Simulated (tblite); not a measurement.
# IPEA1-xTB (electronic temperature 100 K) run of C2H7BN (SMILES [CH2]B(C)N)

Aim: the energy change on altering one bond length of C2H7BN at IPEA1-xTB (electronic temperature 100 K), from 2 runs. Input form: an ASE script.

The results are computed with tblite 0.8.0.

7 further runs of the same task are left out: 3 that didn't finish, 4 set aside as unsound or not needed.

## Step 1: The system as given

C2H7BN has 11 atoms, charge 0, and is taken as a doublet. SMILES: `[CH2]B(C)N`. The shape comes from a force field and isn't a relaxed structure. This is one conformer, not always the lowest.

Bond lengths: C1–B2 1.528 Å, B2–C3 1.575 Å, B2–N4 1.552 Å, C1–H5 1.112 Å, C1–H6 1.154 Å, C3–H7 1.059 Å, C3–H8 1.160 Å, C3–H9 1.111 Å, N4–H10 1.079 Å, N4–H11 0.970 Å. Some angles: C1–B2–C3 119.3°, C1–B2–N4 120.3°, C3–B2–N4 120.3°, B2–C1–H5 113.7°, B2–C1–H6 111.9°, B2–C3–H7 112.4°, B2–C3–H8 107.9°, B2–C3–H9 111.8°, B2–N4–H10 101.7°, B2–N4–H11 107.7°.

## Step 2: Energy and gradient at IPEA1-xTB (electronic temperature 100 K)

input.sdf

```

     RDKit          3D

 11 10  0  0  0  0  0  0  0  0999 V2000
   -0.5774    1.3832   -0.2181 C   0  0  0  0  0  3  0  0  0  0  0  0
    0.0027   -0.0197   -0.0408 B   0  0  0  0  0  0  0  0  0  0  0  0
   -0.0568   -0.7061    1.3753 C   0  0  0  0  0  0  0  0  0  0  0  0
    0.7140   -0.7288   -1.2245 N   0  0  0  0  0  0  0  0  0  0  0  0
    0.1577    2.1270   -0.5965 H   0  0  0  0  0  0  0  0  0  0  0  0
   -1.4451    1.3972   -0.9781 H   0  0  0  0  0  0  0  0  0  0  0  0
   -1.0494   -0.8245    1.7247 H   0  0  0  0  0  0  0  0  0  0  0  0
    0.5613   -0.0576    2.1116 H   0  0  0  0  0  0  0  0  0  0  0  0
    0.4621   -1.6888    1.3800 H   0  0  0  0  0  0  0  0  0  0  0  0
   -0.0883   -0.8182   -1.9399 H   0  0  0  0  0  0  0  0  0  0  0  0
    1.3845   -0.1207   -1.5731 H   0  0  0  0  0  0  0  0  0  0  0  0
  2  1  1  0
  3  2  1  0
  4  2  1  0
  5  1  1  0
  6  1  1  0
  7  3  1  0
  8  3  1  0
  9  3  1  0
 10  4  1  0
 11  4  1  0
M  RAD  1   1   2
M  END
$$$$
```

calc.py

```python
import json
import numpy as np
from ase.io import read
from tblite.ase import TBLite
from ase.units import kcal, mol as mol_
from ase.units import Debye

atoms = read("input.sdf")
start = atoms.get_positions()

atoms.calc = TBLite(
    method="IPEA1-xTB",
    charge=0,
    multiplicity=2,
    max_iterations=80,
    mixer_damping=0.8,
    electronic_temperature=100,
    spin_polarization=0.5,
    verbosity=0,
)
print(f"E: {atoms.get_potential_energy() / (kcal / mol_):.6f} kcal/mol")
print(f"Dipole: {np.linalg.norm(atoms.get_dipole_moment()) / Debye:.4f} D")
for a, q in zip(atoms, atoms.get_charges()):
    print(f"{a.symbol}{a.index + 1} {q:+.4f}")
print("Forces (eV/angstrom):")
for a, F in zip(atoms, atoms.get_forces()):
    print(f"{a.symbol:<2} {F[0]:11.6f} {F[1]:11.6f} {F[2]:11.6f}")
json.dump(dict(energy=atoms.get_potential_energy(), forces=atoms.get_forces().tolist(), dipole=atoms.get_dipole_moment().tolist(), charges=atoms.get_charges().tolist(),
               symbols=atoms.get_chemical_symbols(), start=start.tolist(), final=atoms.positions.tolist()), open("results.json", "w"))
```

Run with:

```console
$ python calc.py
```

Log:

```text
E: -8802.513852 kcal/mol
Dipole: 2.3296 D
C1 -0.0991
B2 +0.0273
C3 -0.0999
N4 -0.3515
H5 +0.0439
H6 +0.0438
H7 +0.0415
H8 +0.0374
H9 +0.0204
H10 +0.1669
H11 +0.1693
Forces (eV/angstrom):
C    -0.560376    0.520220   -3.580705
B     0.862005   -1.278214    0.321942
C     3.463900   -0.065567    0.240393
N    -5.202332   -0.648345    1.796047
H    -0.741223    0.016696    0.533831
H     1.191570    0.421679    1.647857
H    -1.319513   -0.074774    0.939250
H    -1.484073   -1.063617   -1.125314
H    -0.518150    0.324839    0.266468
H     2.075915    0.065716    0.863400
H     2.232276    1.781366   -1.903169
```

It took 0.5 s on 1 thread of Arm Neoverse V2, shared host.

## Step 3: The distorted shape, same level

input.sdf

```

     RDKit          3D

 11 10  0  0  0  0  0  0  0  0999 V2000
   -0.5774    1.3832   -0.2181 C   0  0  0  0  0  3  0  0  0  0  0  0
    0.0027   -0.0197   -0.0408 B   0  0  0  0  0  0  0  0  0  0  0  0
   -0.0627   -0.7746    1.5166 C   0  0  0  0  0  0  0  0  0  0  0  0
    0.7140   -0.7288   -1.2245 N   0  0  0  0  0  0  0  0  0  0  0  0
    0.1577    2.1270   -0.5965 H   0  0  0  0  0  0  0  0  0  0  0  0
   -1.4451    1.3972   -0.9781 H   0  0  0  0  0  0  0  0  0  0  0  0
   -1.0553   -0.8930    1.8660 H   0  0  0  0  0  0  0  0  0  0  0  0
    0.5554   -0.1261    2.2529 H   0  0  0  0  0  0  0  0  0  0  0  0
    0.4562   -1.7573    1.5213 H   0  0  0  0  0  0  0  0  0  0  0  0
   -0.0883   -0.8182   -1.9399 H   0  0  0  0  0  0  0  0  0  0  0  0
    1.3845   -0.1207   -1.5731 H   0  0  0  0  0  0  0  0  0  0  0  0
  2  1  1  0
  3  2  1  0
  4  2  1  0
  5  1  1  0
  6  1  1  0
  7  3  1  0
  8  3  1  0
  9  3  1  0
 10  4  1  0
 11  4  1  0
M  RAD  1   1   2
M  END
$$$$
```

xtb_job.py

```python
# IPEA1-xTB energy and gradient with ASE
import json
import numpy as np
from ase.io import read
from tblite.ase import TBLite
from ase.units import Hartree
from ase.units import Debye

atoms = read("input.sdf")
start = atoms.get_positions()

atoms.calc = TBLite(
    method="IPEA1-xTB",
    charge=0,
    multiplicity=2,
    max_iterations=80,
    mixer_damping=0.8,
    electronic_temperature=100,
    spin_polarization=0.5,
    verbosity=0,
)
print(f"Potential energy: {atoms.get_potential_energy() / Hartree:.6f} Eh")
print(f"Dipole: {np.linalg.norm(atoms.get_dipole_moment()) / Debye:.4f} D")
for a, q in zip(atoms, atoms.get_charges()):
    print(f"{a.symbol}{a.index + 1} {q:+.4f}")
print("Forces (eV/angstrom):")
for a, F in zip(atoms, atoms.get_forces()):
    print(f"{a.symbol:<2} {F[0]:11.6f} {F[1]:11.6f} {F[2]:11.6f}")
json.dump(dict(energy=atoms.get_potential_energy(), forces=atoms.get_forces().tolist(), dipole=atoms.get_dipole_moment().tolist(), charges=atoms.get_charges().tolist(),
               symbols=atoms.get_chemical_symbols(), start=start.tolist(), final=atoms.positions.tolist()), open("results.json", "w"))
```

Run with:

```console
$ python xtb_job.py
```

Log:

```text
Potential energy: -14.019262 Eh
Dipole: 2.7877 D
C1 -0.0962
B2 +0.0343
C3 -0.1016
N4 -0.3497
H5 +0.0489
H6 +0.0488
H7 +0.0321
H8 +0.0249
H9 +0.0169
H10 +0.1695
H11 +0.1719
Forces (eV/angstrom):
C    -0.490780    0.232438   -3.306855
B     0.742416   -2.656374    2.944324
C     3.554608    1.477784   -2.299194
N    -5.264083   -0.713052    2.110966
H    -0.697967   -0.032590    0.551141
H     1.192713    0.358599    1.671152
H    -1.255478   -0.003583    0.649371
H    -1.510814   -1.058083   -1.361121
H    -0.533345    0.504915   -0.013777
H     2.031201    0.072977    0.902123
H     2.231530    1.816969   -1.848130
```

Run time: 0.52 s. Hardware: 1 thread of Arm Neoverse V2, shared host.

## Step 4: What came out

At IPEA1-xTB (electronic temperature 100 K):

```
                                                         quantity         value
                                        first shape: total energy  -14.02770 Eh
                                       first shape: dipole moment        2.33 D
                            first shape: largest force on an atom    5.542 eV/Å
                                    distorted shape: total energy  -14.01926 Eh
                                   distorted shape: dipole moment        2.79 D
                        distorted shape: largest force on an atom    5.716 eV/Å
energy change with the B2–C3 bond stretched from 1.575 to 1.732 Å      0.230 eV
```

With the B2–C3 bond stretched from 1.575 to 1.732 Å the energy rises by 0.23 eV (22.2 kJ/mol). The first shape isn't relaxed at this level, so the change isn't measured from a minimum. The largest force (first shape) is 5.54 eV/Å: the shape isn't a stationary point for this species at this level. Mulliken charges (first shape) run from -0.35 on N4 to +0.17 on H11. Mulliken charges (distorted shape) run from -0.35 on N4 to +0.17 on H11.
